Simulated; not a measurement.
**Eu2Ru: what a guessed cell relaxes into**

Where does this trial cell of Eu2Ru go when cell and atoms are let free?

Program: an electronic-structure code. Level of theory: DFT PBE, scalar-relativistic, plane waves, PAW. These are calculated values, not measurements.

**1. Starting point**

The structure is cubic, space group F-43m (No. 216). The conventional cell has a = 6.507 Å, b = 6.507 Å, c = 6.507 Å, α = 90.00°, β = 90.00°, γ = 90.00°. Eu (site symmetry -43m) has 4 Eu at 2.82 Å and 4 Ru at 2.82 Å in its first shell of neighbours. Eu (site symmetry -43m) has 4 Eu at 2.82 Å in its first shell of neighbours. Around Ru (site symmetry -43m) lie 4 Eu at 2.82 Å.

Structure file:

```cif
data_structure
_symmetry_space_group_name_H-M 'F-43m'
_symmetry_Int_Tables_number 216
_cell_length_a 6.5068
_cell_length_b 6.5068
_cell_length_c 6.5068
_cell_angle_alpha 90.000
_cell_angle_beta 90.000
_cell_angle_gamma 90.000
_cell_volume 275.49
loop_
_atom_site_label
_atom_site_type_symbol
_atom_site_symmetry_multiplicity
_atom_site_Wyckoff_symbol
_atom_site_fract_x
_atom_site_fract_y
_atom_site_fract_z
_atom_site_occupancy
Eu1 Eu 4 c 0.25000 0.25000 0.25000 1
Eu2 Eu 4 b 0.50000 0.00000 0.00000 1
Ru1 Ru 4 a 0.00000 0.00000 0.00000 1
```

Recipe of the guess: species swapped into a database cell of Cu2Se (F-43m, No. 216), with Eu on the Cu sites and Ru on the Se sites. The dimensions are guesses.

**2. The guess as it stands, on a coarse mesh**

input.yaml

```yaml
crystal:
  lattice:
    - [0.0, 3.25341761, 3.25341761]
    - [3.25341761, 0.0, 3.25341761]
    - [3.25341761, 3.25341761, 0.0]
  atoms:
    - { symbol: Eu, position: [0.75, 0.75, 0.75], spin: 7.0 }
    - { symbol: Eu, position: [0.5, 0.5, 0.5], spin: 7.0 }
    - { symbol: Ru, position: [0.0, 0.0, 0.0] }
basis:
  ecutwfc: 420
kpoints:
  mp_grid: { grid: [4, 4, 4] }
hamiltonian:
  xc: pbe
scf:
  occupations: { method: gaussian, width: 0.1 }
  lower_state_search: "off"
output:
  forces: true
  stress: true
  eigenvalues: true
  populations: true
magnetization:
  spin_polarized: true
```

Run with:

```bash
dft run input.yaml --threads 1 --pin off --max-ram 2560MiB --backend cpu --events-out ev --progress --plain --runs-dir out
```

The log of the run, shortened:

```text
[...]
SCF converged after 21 iterations
Magnetization: 13.7495 μB (31.8748 up, 18.1252 down)
Absolute magnetization: 14.9328 μB (∫|ρ↑−ρ↓|, with the PAW one-centre terms)
Spin contamination: 0.3001 ħ² per cell (⟨S²⟩ above its minimum at these occupations)
Per-site moments (μB) at R_I (Å): [(6.695100851191655, 1.162236198494107), (6.756525963308072, 1.162236198494107), (-0.5672894717637238, 1.162236198494107)]
Free energy (F): -23409.251895 eV
[...]
E sigma→0 (E₀):  -23409.235026 eV
Entropy (-TS):   -0.033736 eV (-11.245 meV/atom)
Fermi energy:    15.602585 eV
[...]
--- Forces (eV/Å), atoms counted from 1 ---
  atom   1  Eu    -0.00000000     0.00000000    -0.00000000
  atom   2  Eu     0.00000000    -0.00000000     0.00000000
  atom   3  Ru     0.00000000    -0.00000000     0.00000000
[...]
--- Stress (GPa, compression-positive) ---
        7.996529      -0.000000       0.000000
       -0.000000       7.996529      -0.000000
        0.000000      -0.000000       7.996529
  P = ⅓ Tr σ = 7.9965 GPa (79.965 kbar)
--- Band table (eV; the first three rows and the last of 16) ---
[...]
--- Löwdin populations: 3 sites ---
  site symbol       q [e]    m [muB]
     0     Eu     17.2434     7.2129
     1     Eu     16.8615     7.2238
     2     Ru     15.8529    -0.7029
  spilling = 0.000844 (of n_electrons = 50.000000)
```

It took 15 s on 1 thread of Intel Xeon at 2.50GHz (Skylake/Cascade Lake), shared host; peak memory 0.37 GiB.

Site by site:

| atom | moment in the atom's sphere (μB) | Löwdin electrons |
| --- | --- | --- |
| Eu1 | 6.70 | 17.24 |
| Eu2 | 6.76 | 16.86 |
| Ru3 | -0.57 | 15.85 |

From the probe: pressure 8.0 GPa, largest force 0.00 eV/Å, gap on this mesh none (metal). A cheap, loose relaxation comes first.

**3. Rough relaxation on the coarse mesh**

input.yaml: that of step 2 with these lines changed.

```diff
@@ -25 +25,6 @@
   spin_polarized: true
+relax:
+  adjacent_minimum: "off"
+  f_tol: 0.04
+  max_steps: 70
+  cell: { stress_tol: 0.4 }
```

Run with:

```bash
dft run input.yaml --threads 1 --pin off --max-ram 2560MiB --backend cpu --events-out ev --progress --plain --runs-dir out
```

The log of the run:

```text
Warning: RAYON_NUM_THREADS=1 ignored (pool sized by the plan → 1); use --threads N
Eu: projections on atomic orbitals take those of the free atom [Kr 4d10] 4f7 5s2 5p6 5d0 6s2, of charge +0.00 (hamiltonian.pseudopotentials.projection_atoms); the dataset's partial waves leave at most 1.0e-3 of an orbital's norm unspanned inside its sphere
Engine: dft, x86_64-unknown-linux-gnu
Pseudopotentials: kind: paw
Pseudopotential: Eu, paw, valence charge 17, recommended cutoff 420 eV (normal), Eu.paw
Pseudopotential: Ru, paw, valence charge 16, recommended cutoff 420 eV (normal), Ru.paw
Functional definition: PBE
  parameter kappa = 0.804
  parameter beta = 0.06672455060314922
  exchange = pbe_x(kappa = kappa, mu = beta*pi^2/3)
  correlation = pbe_c(beta = beta)
Crystal: 3 atoms, lattice volume = 68.873 Å³
Basis set: ecut = 420 eV, 1363 PW (Γ), exchange–correlation on 64×64×64 points (8 copies of the dense FFT grid, shifted against one another)
Bands: 39, of which v1, the nominal top of the filled ones, is band 25 counted from 1 (24 counted from 0)
Symmetry: 24 space group operations
Space group: F-43m (ITA 216), of the structure as read, at distance tolerance 4.1e-5 Å
Magnetic group: BNS 216.74 (UNI 1576), of the structure as read, at distance tolerance 4.1e-5 Å
k-points: 8 of 64 (time reversal used)
Non-local potential: Eu, projectors of the file, l = 0: 3, l = 1: 2, l = 2: 2, l = 3: 3
Non-local potential: Ru, projectors of the file, l = 0: 3, l = 1: 2, l = 2: 2, l = 3: 1
PAW form: soft (Blöchl's): semilocal exchange-correlation on the pseudo side does not see the compensation charge
PAW one-centre angular grid: Eu, 590 points (default); XC on 64 Gauss nodes
PAW one-centre angular grid: Ru, 590 points (default); XC on 64 Gauss nodes
Initial density: superposition of atomic densities (chi_scale 0.1, normalization cell)
Starting moments: Σ|m| = 14 μB on 2 of 3 sites
Initial wavefunctions: pseudopotential atomic-orbital guess
Functional: x = pbe(κ = 0.804, μ = 0.2195149727645171), c = pbe(β = 0.06672455060314922)
SCF iter   1: F=—  HF=-23405.457557 eV  |F-HF|=—  |Δ(HF+E_count)|=         —  Δρ=3.06e-1 (↑3.06e-1 ↓2.56e-1)  dr2=1.36e1  dr2_m=4.85e1  M=14.327 μB ∫|m|=15.712 μB  β_m=1.00  ethr=3.10e-3  ⟨swp⟩=5.5  Hψ=2044  notcnv=0
preconditioner: auto → Kerker (q_TF=auto, 2.586 Å⁻¹)  [metal: Δε(μ)=0.084 eV  Ē_g=9.463 eV  σ=0.100 eV  W_gap=0.44  n_scr=14 (ndim 8)  ℏωp=27.6 eV  f_vac=0.000  D(μ)=3.83/eV (n_scr^D=26)]
spin=Collinear: Kerker preconditioning applied to the charge; magnetization (m = ρ↑ − ρ↓) channel mixes plain (no charge-response kernel on spin).
SCF iter   2: F=—  HF=-23394.018930 eV  |F-HF|=—  |Δ(HF+E_count)|=    1.14e1  Δρ=4.81e-2 (↑4.81e-2 ↓3.46e-2)  dr2=4.79e0  dr2_m=1.04e-1  M=13.536 μB ∫|m|=14.377 μB  β_m=0.30  ethr=3.10e-3  ⟨swp⟩=3.1  Hψ=1595  notcnv=0  defer=35
SCF iter   3: F=—  HF=-23401.901168 eV  |F-HF|=—  |Δ(HF+E_count)|=    7.88e0  Δρ=6.09e-2 (↑6.09e-2 ↓1.94e-2)  dr2=1.74e0  dr2_m=9.24e-1  M=13.998 μB ∫|m|=15.385 μB  β_m=1.00  ethr=3.10e-3  ⟨swp⟩=2.7  Hψ=1211  notcnv=0  defer=35
SCF iter   4: F=—  HF=-23404.054425 eV  |F-HF|=—  |Δ(HF+E_count)|=    2.15e0  Δρ=1.86e-2 (↑1.86e-2 ↓7.73e-3)  dr2=4.50e-1  dr2_m=4.85e-2  M=13.879 μB ∫|m|=15.065 μB  β_m=1.00  ethr=3.10e-3  ⟨swp⟩=2.6  Hψ=986  notcnv=0  defer=35
SCF iter   5: F=—  HF=-23407.419633 eV  |F-HF|=—  |Δ(HF+E_count)|=    3.37e0  Δρ=1.37e-1 (↑1.37e-1 ↓1.17e-2)  dr2=1.12e1  dr2_m=2.98e0  M=12.382 μB ∫|m|=13.365 μB  β_m=0.30  ethr=9.00e-4  ⟨swp⟩=3.6  Hψ=1563  notcnv=0  defer=35
SCF iter   6: F=—  HF=-23407.794472 eV  |F-HF|=—  |Δ(HF+E_count)|=   3.75e-1  Δρ=3.64e-2 (↑3.64e-2 ↓1.14e-2)  dr2=1.03e0  dr2_m=2.29e-1  M=13.669 μB ∫|m|=14.718 μB  β_m=0.30  ethr=9.00e-4  ⟨swp⟩=3.4  Hψ=1352  notcnv=0  defer=37
SCF iter   7: F=—  HF=-23408.574526 eV  |F-HF|=—  |Δ(HF+E_count)|=   7.80e-1  Δρ=2.11e-2 (↑2.11e-2 ↓9.45e-3)  dr2=1.75e-1  dr2_m=1.34e-1  M=13.804 μB ∫|m|=14.970 μB  β_m=1.00  ethr=9.00e-4  ⟨swp⟩=2.8  Hψ=1088  notcnv=0  defer=37
SCF iter   8: F=—  HF=-23408.902890 eV  |F-HF|=—  |Δ(HF+E_count)|=   3.28e-1  Δρ=2.89e-2 (↑2.89e-2 ↓3.58e-3)  dr2=5.79e-1  dr2_m=1.16e-1  M=13.951 μB ∫|m|=15.175 μB  β_m=1.00  ethr=3.49e-4  ⟨swp⟩=2.9  Hψ=1096  notcnv=0  defer=35
SCF iter   9: F=—  HF=-23409.133176 eV  |F-HF|=—  |Δ(HF+E_count)|=   2.30e-1  Δρ=1.97e-2 (↑1.97e-2 ↓3.89e-3)  dr2=3.23e-1  dr2_m=4.97e-2  M=13.883 μB ∫|m|=15.138 μB  β_m=1.00  ethr=3.49e-4  ⟨swp⟩=2.3  Hψ=845  notcnv=0  defer=35
SCF iter  10: F=—  HF=-23409.198625 eV  |F-HF|=—  |Δ(HF+E_count)|=   6.54e-2  Δρ=4.11e-3 (↑4.11e-3 ↓2.35e-3)  dr2=1.83e-2  dr2_m=3.12e-3  M=13.768 μB ∫|m|=14.984 μB  β_m=0.30  ethr=3.49e-4  ⟨swp⟩=2.7  Hψ=1042  notcnv=0  defer=33
Mixer restart at iter 10: flushing history
spin-set hold released at iteration 10 (site moments contracting): the magnetisation degrees of freedom join the quasi-Newton model from the next iteration; the mixer history was flushed
SCF iter  11: F=—  HF=-23409.226217 eV  |F-HF|=—  |Δ(HF+E_count)|=   2.76e-2  Δρ=7.72e-3 (↑7.72e-3 ↓1.63e-3)  dr2=3.44e-2  dr2_m=1.23e-2  M=13.724 μB ∫|m|=14.882 μB  β_m=0.33  ethr=3.67e-5  ⟨swp⟩=2.3  Hψ=1021  notcnv=0  defer=33
SCF iter  12: F=—  HF=-23409.242878 eV  |F-HF|=—  |Δ(HF+E_count)|=   1.67e-2  Δρ=9.95e-3 (↑9.95e-3 ↓1.59e-3)  dr2=8.06e-2  dr2_m=1.52e-2  M=13.768 μB ∫|m|=14.985 μB  β_m=0.27  ethr=3.67e-5  ⟨swp⟩=2.4  Hψ=1064  notcnv=0  defer=33
SCF iter  13: F=—  HF=-23409.249637 eV  |F-HF|=—  |Δ(HF+E_count)|=   6.76e-3  Δρ=6.60e-3 (↑6.60e-3 ↓1.05e-3)  dr2=3.41e-2  dr2_m=6.42e-3  M=13.763 μB ∫|m|=14.963 μB  β_m=0.18  ethr=3.67e-5  ⟨swp⟩=2.4  Hψ=900  notcnv=0  defer=33
SCF iter  14: F=—  HF=-23409.251596 eV  |F-HF|=—  |Δ(HF+E_count)|=   1.96e-3  Δρ=6.86e-4 (↑6.86e-4 ↓5.26e-4)  dr2=2.36e-4  dr2_m=2.00e-4  M=13.749 μB ∫|m|=14.934 μB  β_m=0.37  ethr=3.67e-5  ⟨swp⟩=2.1  Hψ=916  notcnv=0  defer=33
SCF iter  15: F=—  HF=-23409.251915 eV  |F-HF|=—  |Δ(HF+E_count)|=   3.18e-4  Δρ=1.32e-3 (↑1.32e-3 ↓2.45e-4)  dr2=8.25e-4  dr2_m=3.57e-4  M=13.743 μB ∫|m|=14.922 μB  β_m=0.37  ethr=4.71e-7  ⟨swp⟩=2.0  Hψ=916  notcnv=0  defer=33
SCF iter  16: F=—  HF=-23409.251887 eV  |F-HF|=—  |Δ(HF+E_count)|=   2.72e-5  Δρ=5.58e-5 (↑5.58e-5 ↓4.98e-5)  dr2=8.53e-6  dr2_m=7.11e-7  M=13.749 μB ∫|m|=14.932 μB  β_m=0.37  ethr=4.71e-7  ⟨swp⟩=2.0  Hψ=768  notcnv=0  defer=33
SCF iter  17: F=—  HF=-23409.251892 eV  |F-HF|=—  |Δ(HF+E_count)|=   5.06e-6  Δρ=5.76e-5 (↑5.76e-5 ↓4.25e-5)  dr2=5.66e-6  dr2_m=9.40e-7  M=13.749 μB ∫|m|=14.932 μB  β_m=0.68  ethr=1.71e-8  ⟨swp⟩=1.4  Hψ=675  notcnv=0  defer=33
SCF iter  18: F=—  HF=-23409.251895 eV  |F-HF|=—  |Δ(HF+E_count)|=   2.20e-6  Δρ=7.11e-5 (↑7.11e-5 ↓1.83e-5)  dr2=5.67e-6  dr2_m=6.10e-7  M=13.750 μB ∫|m|=14.933 μB  β_m=0.75  ethr=1.13e-8  ⟨swp⟩=2.2  Hψ=902  notcnv=0  defer=33
SCF iter  19: F=—  HF=-23409.251895 eV  |F-HF|=—  |Δ(HF+E_count)|=   7.02e-8  Δρ=1.28e-5 (↑1.28e-5 ↓5.81e-6)  dr2=1.77e-7  dr2_m=2.94e-8  M=13.750 μB ∫|m|=14.933 μB  β_m=0.88  ethr=1.13e-8  ⟨swp⟩=1.6  Hψ=635  notcnv=0  defer=33
SCF iter  20: F=—  HF=-23409.251895 eV  |F-HF|=—  |Δ(HF+E_count)|=   4.60e-8  Δρ=1.73e-5 (↑1.73e-5 ↓3.05e-6)  dr2=2.56e-7  dr2_m=4.07e-8  M=13.750 μB ∫|m|=14.933 μB  β_m=0.88  ethr=2.00e-10  ⟨swp⟩=11.1  Hψ=2666  notcnv=0
SCF iter  21: F=-23409.251895 eV  HF=-23409.251895 eV  |F-HF|=4.19e-8  |Δ(HF+E_count)|=   5.45e-9  Δρ=6.67e-6 (↑6.67e-6 ↓8.27e-7)  dr2=3.65e-8  dr2_m=6.53e-9  M=13.750 μB ∫|m|=14.933 μB  ethr=2.00e-10  ⟨swp⟩=3.0  Hψ=1882  notcnv=0
SCF 1 converged in 21 iterations: F = -23409.251895 eV  dr2 = 3.65e-8
relax step   1: F+E_penalty+E_count = -23409.25189458 eV  Δ(F+E_penalty+E_count) = +0.000e0 eV  max|allowed force component| = 2.251e-16 eV/Å  Δτ_max = 0.0000 Å  P = +7.997 GPa  Ω = 68.873 Å³  (21 SCF iters, dr2 threshold 1.00e-7 eV, accepted)
[... 24 lines left out ...]
relax step   2: F+E_penalty+E_count = -23409.47791433 eV  Δ(F+E_penalty+E_count) = -2.260e-1 eV  max|allowed force component| = 8.693e-17 eV/Å  Δτ_max = 0.0000 Å  P = +0.058 GPa  Ω = 79.445 Å³  energy of the carried Pulay correction = -4.050e-3 eV  (15 SCF iters, dr2 threshold 3.00e-7 eV, accepted)
[... 15 lines left out ...]
relax step   3: F+E_penalty+E_count = -23409.48128701 eV  Δ(F+E_penalty+E_count) = -3.373e-3 eV  max|allowed force component| = 6.457e-17 eV/Å  Δτ_max = 0.0000 Å  P = +0.061 GPa  Ω = 79.445 Å³  stress off target by 6.12e-2 GPa  SCF on the basis re-selected at this cell (its energy is not comparable with the rows above)  (9 SCF iters)
basis re-selected at this cell: Δ(F+E_penalty+E_count) = -3.373e-3 eV, ΔP = +0.003 GPa vs the last step (what re-selecting the basis moved, of the pressure what is left beyond the Pulay correction that the steps carried, after the strain that the cell walked since its last selection, with what the two solves' SCF thresholds leave and, on support functions, any second-order correction that the steps lacked; it is no measure of the basis error at this ecutwfc). The dense FFT grid was sized anew with the basis: this SCF ran on 36×36×36 points, the steps before it on 32×32×32, so part of this shift can come from that change (see relax.cell in the input reference). This SCF's stress stands 6.12e-2 GPa from its target on what of the cell is left free (relax.cell.stress_tol is 4.00e-1 GPa) and its largest allowed force component is 6.46e-17 eV/Å (relax.f_tol is 4.00e-2 eV/Å): within both
SCF converged after 9 iterations
Magnetization: 13.8246 μB (31.9123 up, 18.0877 down)
Absolute magnetization: 15.4122 μB (∫|ρ↑−ρ↓|, with the PAW one-centre terms)
Spin contamination: 0.4157 ħ² per cell (⟨S²⟩ above its minimum at these occupations)
Per-site moments (μB) at R_I (Å): [(6.807376799331794, 1.218895213170694), (6.867727746697839, 1.2188952131706947), (-0.7718087280866215, 1.218895213170694)]
Free energy (F): -23409.481287 eV
Harris-Foulkes:  -23409.481287 eV  (|F-HF|=8.26e-10)
Internal energy: -23409.447860 eV  (E = F + TS)
E sigma→0 (E₀):  -23409.464574 eV
Entropy (-TS):   -0.033427 eV (-11.142 meV/atom)
Fermi energy:    13.206175 eV
--- Per-component energies (eV) ---
  E_band       = -140.311211
  E_kinetic    = 1238.575549
  E_local      = -5716.656178  (includes V_loc(G=0)·N_el)
  E_nonlocal   = 1267.706815
  E_hartree    = 2186.782453
  E_xc         = -552.300836
  E_vxc        = -654.420519  (∫ρ·V_xc dr)
  E_paw        = -16224.437803  (= ΣΔE_a)
  E_vpaw       = -649.081176  (= ΣTr[D̂ρ^β])
  E_aug_tail   = -0.000178  (compensation charges beyond the density's cutoff)
  E_ewald      = -5609.117682
  E_smearing   = -0.033427  (= −TS)
  E_closure    = -0.000000  (closes the sum)
  Σ components = -23409.481287   (vs F -23409.481287, Δ=0.00e0)
--- Forces (eV/Å), atoms counted from 1 ---
  atom   1  Eu    -0.00000000     0.00000000     0.00000000
  atom   2  Eu    -0.00000000    -0.00000000     0.00000000
  atom   3  Ru     0.00000000     0.00000000    -0.00000000
  max |Σ_I F_I| component: 5.61e-17 eV/Å
--- Stress (GPa, compression-positive) ---
        0.061235       0.000000       0.000000
        0.000000       0.061235      -0.000000
        0.000000      -0.000000       0.061235
  P = ⅓ Tr σ = 0.0612 GPa (0.612 kbar)
--- Band table (eV; the first three rows and the last of 16) ---
  k-point 0 ↑: bands = ["-57.8086", "-28.3717", "-27.8277", "-27.8277", "-27.8277", "-27.7657", "-7.4955", "-7.4955", "-7.4955", "-6.3528", "-6.3528", "-6.3528", "8.9533", "11.1525", "11.1525", "12.3710", "12.4527", "12.4527", "12.4527", "12.4935", "12.4935", "12.4935", "12.5866", "12.5866", "12.5866", "12.7876", "12.7876", "12.7876", "12.8498", "12.8916", "12.8916", "12.8916", "14.4160", "14.4160", "14.4160", "16.2431", "16.2431", "17.1114", "17.1114"]
[... 3 lines left out ...]
--- Relaxed structure (2 steps of the walk, 2 accepted, 1 SCFs on fresh bases) ---
  F+E_penalty+E_count = -23409.48128701 eV   max|allowed force component| = 6.457e-17 eV/Å   (the final SCF, on the basis selected at the relaxed cell)
  cell:  # Å, volume = 79.4448 Å³
    - [-2.1400562538161475e-33, 3.4120217184875004, 3.4120217184875004]
    - [3.4120217184875004, 1.579565330197633e-33, 3.4120217184875004]
    - [3.4120217184875004, 3.4120217184875004, -2.5986397367767512e-33]
  atoms:
    - { symbol: Eu, position: [0.7500000000000001, 0.7500000000000001, 0.7500000000000001] }
    - { symbol: Eu, position: [0.5000000000000001, 0.5000000000000001, 0.5000000000000001] }
    - { symbol: Ru, position: [3.367659112597889e-33, -3.4211388289180104e-49, -2.525744334448416e-33] }
--- Löwdin populations: 3 sites ---
  site symbol       q [e]    m [muB]
     0     Eu     17.1854     7.3853
     1     Eu     16.8193     7.3522
     2     Ru     15.9520    -0.9308
  spilling = 0.000864 (of n_electrons = 50.000000)
```

It took 38 s on 1 thread of Intel Xeon at 2.50GHz (Skylake/Cascade Lake), shared host; peak memory 0.4 GiB.

Relaxation path:

```csv
step,energy from step 1 (eV/cell),largest force component (eV/Å),pressure (GPa),volume (Å³)
1,0.0000,0.0000,8.00,68.87
2,-0.2260,0.0000,0.06,79.44
3,-0.2294,0.0000,0.06,79.44
```

Step 1 is the start. Step 3 repeats the geometry before it on a plane-wave basis chosen anew for that cell, so its energy need not be comparable with the rows above.

Lengths and angles in the start's conventional setting:

|  | before | after | change |
| --- | --- | --- | --- |
| a (Å) | 6.507 | 6.824 | +4.9 % |
| b (Å) | 6.507 | 6.824 | +4.9 % |
| c (Å) | 6.507 | 6.824 | +4.9 % |
| volume (Å³/atom) | 22.96 | 26.48 | +15.3 % |
| shortest distance (Å) | 2.818 | 2.955 | +4.9 % |
| space group (0.01 Å) | F-43m | F-43m | same |

The run keeps the 24 symmetry operations of the start, so it could not have lowered the symmetry.

By site:

| atom | moment in the atom's sphere (μB) | Löwdin electrons |
| --- | --- | --- |
| Eu1 | 6.81 | 17.19 |
| Eu2 | 6.87 | 16.82 |
| Ru3 | -0.77 | 15.95 |

[end of part 1 of 2]
